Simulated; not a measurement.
# NO (nitric oxide) at UHF/STO-3G

What is the electronic atomisation energy of NO (nitric oxide) at UHF/STO-3G? 

Program for the calculation: unnamed code.

37 further runs of the same task are left out: 37 set aside as unsound or not needed.

**1. The molecule**

NO: 2 atoms, total charge 0, spin state doublet. As SMILES, `[N]=O`. The coordinates come from a PBE0-D4/def2-TZVP relaxation.

Bond lengths: N1–O2 1.140 Å.

**2. A single-point energy at UHF/STO-3G**

molecule.yaml

```yaml
crystal:
  periodic: [false, false, false]
  atoms:
    - {symbol: N, position_ang: [-0.483620, 0.177030, -0.243990]}
    - {symbol: O, position_ang: [0.483620, -0.177030, 0.243990]}
basis:
  gaussian: {orbitals: STO-3G}
magnetization: {spin_polarized: true, initial_magnetization: 1}
output: {orbitals: {seedname: orbitals}}
hamiltonian: {xc: hf}
accuracy: high
```

Started as:

```bash
$ dft run molecule.yaml --threads 1 --pin off --max-ram 3480MiB --events-out events.jsonl --progress --plain --runs-dir runs
```

Output:

```text
Warning: RAYON_NUM_THREADS=1 ignored (pool sized by the plan → 1); use --threads N
Functional definition: HF
  name "HF"
  exchange = exact_x
  correlation = 0
149 factors; integrals over basis functions are off by at most 3.2e-8 eV
mean field evaluation 1: about -3469.9690 eV, gradient 3.9e0 eV
mean field evaluation 2: about -3470.0251 eV, gradient 4.0e0 eV
mean field evaluation 4: about -3470.0946 eV, gradient 8.4e-1 eV
mean field evaluation 8: about -3470.1137 eV, gradient 2.5e-1 eV
mean field evaluation 16: about -3470.1742 eV, gradient 3.8e-2 eV
mean field evaluation 32: about -3470.1003 eV, gradient 3.9e-1 eV
mean field -3470.17433078 eV, -127.5265544874 hartree, gradient 2.5e-8 eV, S^2 0.911108; 1 other end points of the search recorded, 0 dependent functions left out
reference -3470.17433078 eV, -127.5265544874 hartree; 8, 7 occupied and 2, 3 virtual orbitals, 149 factors
Total energy: -3470.17433078 eV, -127.5265544874 hartree
```

It took 0.08 s on 1 thread of Arm Neoverse V1, shared host.

**3. The N atom, same level**

input.yaml

```yaml
crystal:
  periodic: [false, false, false]
  atoms:
    - symbol: "N"
      position_ang: [0.000000, 0.000000, 0.000000]
basis:
  gaussian:
    orbitals: STO-3G
magnetization:
  spin_polarized: true
  initial_magnetization: 3
hamiltonian:
  xc: hf
accuracy: high
```

Run the same way, it converges to -53.71901 Eh (log not shown).

**4. The O atom, same level**

in.yaml

```yaml
crystal:
  periodic: [false, false, false]
  atoms:
    - symbol: O
      position_ang: [0.000000, 0.000000, 0.000000]
basis:
  gaussian:
    orbitals: STO-3G
accuracy: high
magnetization:
  spin_polarized: true
  initial_magnetization: 2
hamiltonian:
  xc: hf
```

Run the same way, it converges to -73.80415 Eh (log not shown).

**5. What came out**

Level: UHF/STO-3G.

| quantity | value |
| --- | --- |
| molecule: total energy | -127.52655 Eh |
| molecule: HOMO energy (highest over α and β) | -8.72 eV |
| molecule: LUMO energy (lowest over α and β) | 6.62 eV |
| molecule: ⟨S²⟩ | 0.911 |
| N atom: total energy | -53.71901 Eh |
| N atom: ⟨S²⟩ | 3.750 |
| O atom: total energy | -73.80415 Eh |
| O atom: ⟨S²⟩ | 2.000 |
| electronic atomisation energy | 0.092 eV |

**Reading.** Taking the molecule apart into free atoms costs 0.09 eV (8.9 kJ/mol), before zero-point energy and without spin-orbit coupling. Hartree–Fock lacks the correlation of the bonding pairs, which as a rule makes this value much too low; in minimal bases other errors can mask that. In a minimal basis such a difference can be off by several eV, whatever the method. ⟨S²⟩ (molecule) is 0.91 where a pure doublet has 0.75: the reference is spin-contaminated.
